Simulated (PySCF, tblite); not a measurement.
# C₅H₈BBrN radical: geometry, infrared bands and EPR parameters

Wanted: the infrared bands and EPR parameters of C₅H₈BBrN radical (`NB1C[CH]C=C(Br)C1`), by calculation.

Programs: tblite 0.8.0 and PySCF 2.14.0, with density-fitted response routines of our own. Each step states its level of theory. These are calculated values for one molecule in the gas phase, unless marked as measured. Atoms are numbered from 0 throughout.

## 1. The molecule as given

16 atoms, charge 0, multiplicity 2; geometry from: force field or distance geometry start.

Bonds of the start (Å): N0–B1 1.54, B1–C2 1.59, C2–C3 1.51, C3–C4 1.46, C4–C5 1.34, C5–Br6 1.88, C5–C7 1.49, C7–B1 1.58, N0–H8 1.06, N0–H9 1.05, C2–H10 1.12, C2–H11 1.10, C3–H12 1.13, C4–H13 1.10, C7–H14 1.09, C7–H15 1.11.

## 2. Relaxing the molecule with GFN2-xTB

The job: settings as JSON, then the geometry in Å.

```
{"job": {"kind": "relax", "xc": "GFN2-xTB", "basis": "xTB"}, "charge": 0, "multiplicity": 2}
N      1.753200     0.408100     1.062300
B      1.022600    -0.015600    -0.223900
C      0.322900    -1.443900    -0.299700
C     -1.165800    -1.344000    -0.072500
C     -1.698500    -0.017600     0.246400
C     -1.117500     1.128500    -0.139700
Br    -1.885700     2.788100     0.304300
C      0.162500     1.124100    -0.907100
H      2.626500     0.889100     0.709000
H      2.110400    -0.444700     1.567100
H      0.540400    -1.795900    -1.343300
H      0.815200    -2.187900     0.348400
H     -1.444500    -2.014100     0.787900
H     -2.632200     0.094900     0.807700
H      0.667300     2.094900    -0.934400
H     -0.084400     0.744800    -1.923900
```

The run is started by

```sh
$ OMP_NUM_THREADS=1 python probes_run.py task.json out
```

One launch serves the whole session: the jobs run in the order shown.

What it wrote:

```text
step      E/eV     max force
  0    -623.64453    3.949
  1    -624.28427    2.571
  2    -624.69246    2.331
  3    -624.85976    1.212
  4    -624.99096    0.987
  5    -625.04594    1.131
  6    -625.17829    0.715
  7    -625.22111    0.573
  8    -625.26065    0.451
  9    -625.28647    0.408
 10    -625.30374    0.396
 11    -625.32031    0.374
 12    -625.33767    0.292
 13    -625.35289    0.266
 14    -625.36121    0.264
 15    -625.36863    0.316
 16    -625.37686    0.264
 17    -625.38512    0.266
 18    -625.39099    0.176
 19    -625.39531    0.137
 20    -625.39979    0.171
 21    -625.40456    0.212
 22    -625.40844    0.178
 23    -625.41074    0.160
 24    -625.41249    0.113
 25    -625.41434    0.112
 26    -625.41629    0.169
 27    -625.41781    0.123
 28    -625.41924    0.108
 29    -625.42062    0.104
 30    -625.42210    0.118
 31    -625.42382    0.140
 32    -625.42621    0.145
 33    -625.42977    0.156
 34    -625.43481    0.169
 35    -625.44067    0.214
 36    -625.44695    0.265
 37    -625.45524    0.272
 38    -625.46362    0.231
 39    -625.46906    0.179
 40    -625.47301    0.167
 41    -625.47703    0.176
 42    -625.48147    0.145
 43    -625.48512    0.271
 44    -625.48906    0.192
 45    -625.49183    0.161
 46    -625.49537    0.181
 47    -625.49848    0.207
 48    -625.50218    0.191
 49    -625.50525    0.141
 50    -625.50754    0.182
 51    -625.50999    0.173
 52    -625.51131    0.154
 53    -625.51335    0.076
 54    -625.51406    0.065
 55    -625.51466    0.054
 56    -625.51528    0.072
 57    -625.51583    0.074
 58    -625.51634    0.064
 59    -625.51680    0.049
 60    -625.51719    0.054
 61    -625.51753    0.062
 62    -625.51788    0.061
 63    -625.51824    0.049
 64    -625.51860    0.041
 65    -625.51891    0.043
 66    -625.51917    0.066
 67    -625.51942    0.047
 68    -625.51963    0.036
 69    -625.51979    0.030
 70    -625.51989    0.024
 71    -625.51996    0.021
 72    -625.52006    0.022
 73    -625.52020    0.032
 74    -625.52040    0.037
 75    -625.52062    0.039
 76    -625.52082    0.034
 77    -625.52097    0.028
 78    -625.52109    0.026
 79    -625.52119    0.034
 80    -625.52130    0.022
 81    -625.52140    0.023
 82    -625.52147    0.018
 83    -625.52153    0.019
 84    -625.52158    0.021
 85    -625.52162    0.020
 86    -625.52166    0.015
 87    -625.52170    0.015
 88    -625.52173    0.015
 89    -625.52176    0.015
 90    -625.52180    0.020
 91    -625.52186    0.026
 92    -625.52195    0.031
 93    -625.52204    0.025
 94    -625.52213    0.023
 95    -625.52220    0.023
 96    -625.52226    0.020
 97    -625.52232    0.018
 98    -625.52237    0.015
 99    -625.52240    0.014
100    -625.52244    0.016
101    -625.52248    0.017
102    -625.52253    0.016
103    -625.52258    0.013
104    -625.52262    0.018
105    -625.52267    0.017
106    -625.52271    0.017
107    -625.52276    0.023
108    -625.52283    0.023
109    -625.52289    0.015
110    -625.52294    0.013
111    -625.52296    0.016
112    -625.52298    0.016
113    -625.52300    0.012
114    -625.52301    0.012
115    -625.52302    0.008
```

Relaxation path: (not every step is listed)

| step | energy from step 0 (eV) | largest force (eV/Å) |
| --- | --- | --- |
| 0 | 0.0000 | 3.9492 |
| 1 | -0.6397 | 2.5715 |
| 2 | -1.0479 | 2.3309 |
| 3 | -1.2152 | 1.2124 |
| 4 | -1.3464 | 0.9874 |
| 5 | -1.4014 | 1.1311 |
| 6 | -1.5338 | 0.7150 |
| 7 | -1.5766 | 0.5728 |
| 8 | -1.6161 | 0.4514 |
| 18 | -1.7465 | 0.1761 |
| 28 | -1.7747 | 0.1077 |
| 38 | -1.8191 | 0.2308 |
| 48 | -1.8576 | 0.1905 |
| 58 | -1.8718 | 0.0641 |
| 68 | -1.8751 | 0.0365 |
| 78 | -1.8766 | 0.0259 |
| 88 | -1.8772 | 0.0149 |
| 98 | -1.8778 | 0.0152 |
| 108 | -1.8783 | 0.0233 |
| 110 | -1.8784 | 0.0126 |
| 111 | -1.8784 | 0.0159 |
| 112 | -1.8784 | 0.0158 |
| 113 | -1.8785 | 0.0115 |
| 114 | -1.8785 | 0.0117 |
| 115 | -1.8785 | 0.0081 |

Distances of close pairs at the start and the end, largest changes first:

| bond | before (Å) | after (Å) | change (Å) |
| --- | --- | --- | --- |
| N0–B1 | 1.539 | 1.381 | -0.158 |
| C3–C4 | 1.465 | 1.370 | -0.094 |
| N0–H8 | 1.058 | 1.007 | -0.051 |
| N0–H9 | 1.053 | 1.006 | -0.047 |
| C3–H12 | 1.126 | 1.080 | -0.046 |
| C4–C5 | 1.342 | 1.380 | +0.038 |
| C5–Br6 | 1.882 | 1.906 | +0.024 |
| C2–H10 | 1.123 | 1.099 | -0.023 |

The final coordinates are the input of the step that follows.

## 3. Infrared spectrum with GFN2-xTB

The job: settings as JSON, then the geometry in Å.

```
{"job": {"kind": "ir", "xc": "GFN2-xTB", "basis": "xTB"}, "charge": 0, "multiplicity": 2}
N      2.347206     0.095300     0.329395
B      1.003410    -0.011094     0.030540
C      0.248939    -1.408109     0.109825
C     -1.228871    -1.271917     0.256608
C     -1.901341    -0.091892     0.075491
C     -1.281035     1.099988    -0.238252
Br    -2.363560     2.653352    -0.454647
C      0.181538     1.276974    -0.425810
H      2.864382     0.957559     0.283572
H      2.918835    -0.683054     0.612655
H      0.448174    -1.971215    -0.812907
H      0.630287    -2.048495     0.911961
H     -1.792014    -2.157798     0.510857
H     -2.977148    -0.087917     0.192716
H      0.511040     2.182763     0.095075
H      0.382560     1.474500    -1.488490
```

What it wrote:

```text
mode    cm-1     km/mol
  1      37.2      0.19
  2      73.2      0.16
  3     190.4      1.42
  4     221.2      0.14
  5     270.6      1.51
  6     297.4      2.77
  7     324.5      1.54
  8     406.8      3.36
  9     438.9      1.03
 10     512.2      0.65
 11     564.0      1.34
 12     623.7    177.96
 13     657.8     16.83
 14     716.9      0.79
 15     724.8      4.50
 16     815.5     45.74
 17     824.1     17.65
 18     856.0     31.58
 19     902.1      4.42
 20     982.1     41.78
 21    1010.6     20.57
 22    1085.7      0.56
 23    1111.5     15.95
 24    1151.0     76.71
 25    1191.8     13.94
 26    1248.7     29.46
 27    1273.6      9.52
 28    1321.9      1.61
 29    1407.9    185.78
 30    1426.1     47.42
 31    1437.8     41.08
 32    1462.7      8.22
 33    1491.5     55.66
 34    1544.1    157.75
 35    2867.4      8.41
 36    2871.5     47.83
 37    2933.8     46.42
 38    2940.1     58.50
 39    3059.3     26.04
 40    3074.5     52.64
 41    3481.2      0.62
 42    3515.4      0.05
```

Which atoms move in the most intense modes:

| cm⁻¹ | km/mol | atoms |
| --- | --- | --- |
| 624 | 178.0 | H9 40 %, H8 39 %, N0 20 % |
| 1151 | 76.7 | B1 50 %, H12 14 % |
| 1408 | 185.8 | B1 54 %, N0 11 % |
| 1492 | 55.7 | C3 38 %, C4 33 %, H11 11 % |
| 1544 | 157.8 | H8 36 %, H9 36 %, N0 21 % |
| 2872 | 47.8 | H10 58 %, H15 28 % |
| 2940 | 58.5 | H11 87 % |
| 3074 | 52.6 | H12 71 %, H13 21 % |

## 4. EPR parameters: B3LYP/def2-TZVP-core+pcH-1

The job, as its differences from that of step 3:

```diff
@@ -1,2 +1,2 @@
-{"job": {"kind": "ir", "xc": "GFN2-xTB", "basis": "xTB"}, "charge": 0, "multiplicity": 2}
+{"job": {"kind": "epr", "basis": "pcH-1"}, "charge": 0, "multiplicity": 2}
 N      2.347206     0.095300     0.329395
```

Level: UKS B3LYP, def2-TZVP-core on Br, pcH-1 on B C H N, non-relativistic, mean-field spin-orbit, GIAO.

What it wrote:

```text
UKS, coarse grid
  cycle   1  E = -2849.07821160  |g| = 1.61e+00
  cycle   2  E = -2849.01891590  |g| = 7.75e-01
  cycle   3  E = -2849.09209520  |g| = 4.93e-01
  cycle   4  E = -2849.19060758  |g| = 1.13e-01
  cycle   5  E = -2849.19653140  |g| = 4.14e-02
  cycle   6  E = -2849.19740031  |g| = 1.21e-02
  cycle   7  E = -2849.19750112  |g| = 5.35e-03
  cycle   8  E = -2849.19752478  |g| = 1.72e-03
  cycle   9  E = -2849.19753115  |g| = 9.08e-04
UKS, final grid
  cycle   1  E = -2849.19754414  |g| = 1.45e-03
  cycle   2  E = -2849.19754261  |g| = 2.39e-03
  cycle   3  E = -2849.19754503  |g| = 5.78e-05
  cycle   4  E = -2849.19754504  |g| = 4.13e-05
  cycle   5  E = -2849.19754504  |g| = 2.09e-05
E = -2849.19754504 Eh   <S^2> = 0.7741 (exact 0.7500)
g shifts (ppm)      1          2          3
  rmc          -157       -157       -157
  gc            -11         32         28
  oz_so       -3219       9690      13450
  total       -3387       9564      13321
hyperfine (MHz)  atom isotope    a_iso     a_fc   dipolar eigenvalues
    0   14N      -0.57      -0.57     -0.20      0.03      0.17
    1   11B       2.04       2.04     -1.47      0.64      0.83
    2   13C     -17.60     -17.61     -1.18      0.39      0.80
    3   13C      52.80      53.18    -48.64    -46.78     95.43
    4   13C     -45.84     -45.89    -27.33     10.77     16.56
    5   13C      74.73      72.81    -54.92    -52.12    107.05
    6  79Br       3.63       8.88    -83.85    -32.93    116.78
    7   13C     -19.22     -19.30     -1.08      0.23      0.85
    8    1H       1.14       1.13     -0.89     -0.65      1.54
    9    1H       0.97       0.97     -0.88     -0.64      1.53
   10    1H      77.46      77.46     -3.21     -2.42      5.63
   11    1H      36.62      36.62     -3.36     -2.14      5.50
   12    1H     -39.35     -39.29    -23.30     -0.40     23.70
   13    1H      11.67      11.60     -5.06     -1.25      6.31
   14    1H      44.36      44.30     -3.46     -2.28      5.74
   15    1H      81.00      80.97     -3.23     -2.67      5.90
```

It took 4.8 min on 1 thread of Arm Neoverse V2, shared host; peak memory 1.4 GiB.

Principal g values 1.99893, 2.01188, 2.01564; g(iso) = 2.00882, against 2.00232 for a free electron.

Hyperfine couplings; where a row names several nuclei, a(iso) is their mean (it holds for fast rotation or exchange) and the dipolar term the largest among them:

| nuclei | isotope | a(iso) (MHz) | a(iso) (G, at g = 2.0023) | largest dipolar term (MHz) |
| --- | --- | --- | --- | --- |
| C5 | 13C | 74.7 | 26.7 | 107.0 |
| H14, H15 | 1H | 62.7 | 22.4 | 5.9 |
| H10, H11 | 1H | 57.0 | 20.4 | 5.6 |
| C3 | 13C | 52.8 | 18.8 | 95.4 |
| C4 | 13C | -45.8 | -16.4 | -27.3 |
| H12 | 1H | -39.3 | -14.0 | 23.7 |
| C7 | 13C | -19.2 | -6.9 | -1.1 |
| C2 | 13C | -17.6 | -6.3 | -1.2 |
| H13 | 1H | 11.7 | 4.2 | 6.3 |
| Br6 | 79Br | 3.6 | 1.3 | 116.8 |
| B1 | 11B | 2.0 | 0.7 | -1.5 |
| H8, H9 | 1H | 1.1 | 0.4 | 1.5 |
| N0 | 14N | -0.6 | -0.2 | -0.2 |

Mulliken spin populations:

N0 0.00; B1 0.01; C2 -0.05; C3 0.62; C4 -0.25; C5 0.62; Br6 0.03; C7 -0.05; H8 0.00; H9 0.00; H10 0.03; H11 0.01; H12 -0.03; H13 0.01; H14 0.02; H15 0.04

In first order the couplings over 0.8 MHz of 1H, 79Br, 11B give 1726 distinct lines over 110.5 G, if the averaged nuclei exchange fast; the same motion can average rows kept apart here too.

Orbitals, density, ELF and potential are computed afterwards from the orbital file.

ELF in a plane through or near 12 of the atoms.

Ten even steps from ' ' (0.00) to '@' (1.00):
```
                                                        
                                    ..::..              
                                  ::++**++--..          
                      ..----    ..++%%%%%%**==..        
                    ..**@@@@##  ..++%%==--::**++--..    
          ..++++    ..##@@@@@@::  --**====--####**::    
          ##@@@@##    --%%@@%%==--==##------%%%%##--    
        ..##@@@@@@::  ::**==--%%**==####**##%%##**::    
          ::##%%++**====@@%%**##::==----    ......      
        ..++##++++%%--::..++::..**%%%%++++++::          
      ..**@@@@@@**##--..==++    ====**==@@@@@@==        
      ::##@@@@%%::  ==%%%%##++==%%@@==##@@@@@@%%::      
        ..++++..  ..++##==--%%==++::++::==####--        
                  **@@@@@@**##++--##**..                
                ::%%@@@@@@++..++@@@@@@%%..              
                ..**@@@@%%::  ++@@@@@@@@--              
                    ::::..    ..%%@@@@**                
                                  ..                    
                                                        
                                                        
```
The map spans 11.2 Å across and 10.1 Å up, centred on the molecule. Atoms in the plane (x, y in Å): N0 (-2.3, 0.4), B1 (-1.0, 0.1), C3 (1.0, -1.5), C4 (1.9, -0.4), C5 (1.4, 0.9), Br6 (2.7, 2.3), H8 (-2.7, 1.3), H9 (-3.0, -0.4), H11 (-1.0, -2.1), H12 (1.5, -2.4), H13 (2.9, -0.5), H14 (-0.2, 2.2).

On the surface of density 0.002 e/bohr³ the electrostatic potential runs from -0.75 V near Br6 to 1.90 V near H8.

The spin density lies nearest to C3, C5 about 33 % each; C4 9 % (beta excess); Br6 7 %.

## 5. What came out

| quantity | value |
| --- | --- |
| strongest single infrared mode (GFN2-xTB) | 1408 cm⁻¹, 186 km/mol |
| zero-point energy (GFN2-xTB) | 76.3 kcal/mol |
| g(iso) (B3LYP) | 2.00882 |
| ⟨S²⟩ | 0.774 (exact 0.75) |
| largest a(iso) (averaged by class) | 13C on C5, 74.7 MHz |
| potential on the surface of density 0.002 e/bohr³, 1st and 99th percentile | -0.75 V and 1.90 V |

In words: Over 115 steps the energy fell by 1.878 eV; of the close pairs, N0–B1 changed most, 1.539 to 1.381 Å. All 42 modes are real, so the xTB geometry is a minimum. The strongest single mode, at 1408 cm⁻¹, moves mainly B1. Unscaled tight-binding wavenumbers are off by several per cent, some by more. Its intensities can rank the bands wrongly. The largest spin populations lie on C5 (0.62 e), C3 (0.62 e). The isotropic g lies 6.5 ppt above the free-electron value. The hyperfine terms hold no scalar relativity, which the heavier nuclei need. The conformer search found further structures of the same energy, which may be mirror or relabelled copies of this one.
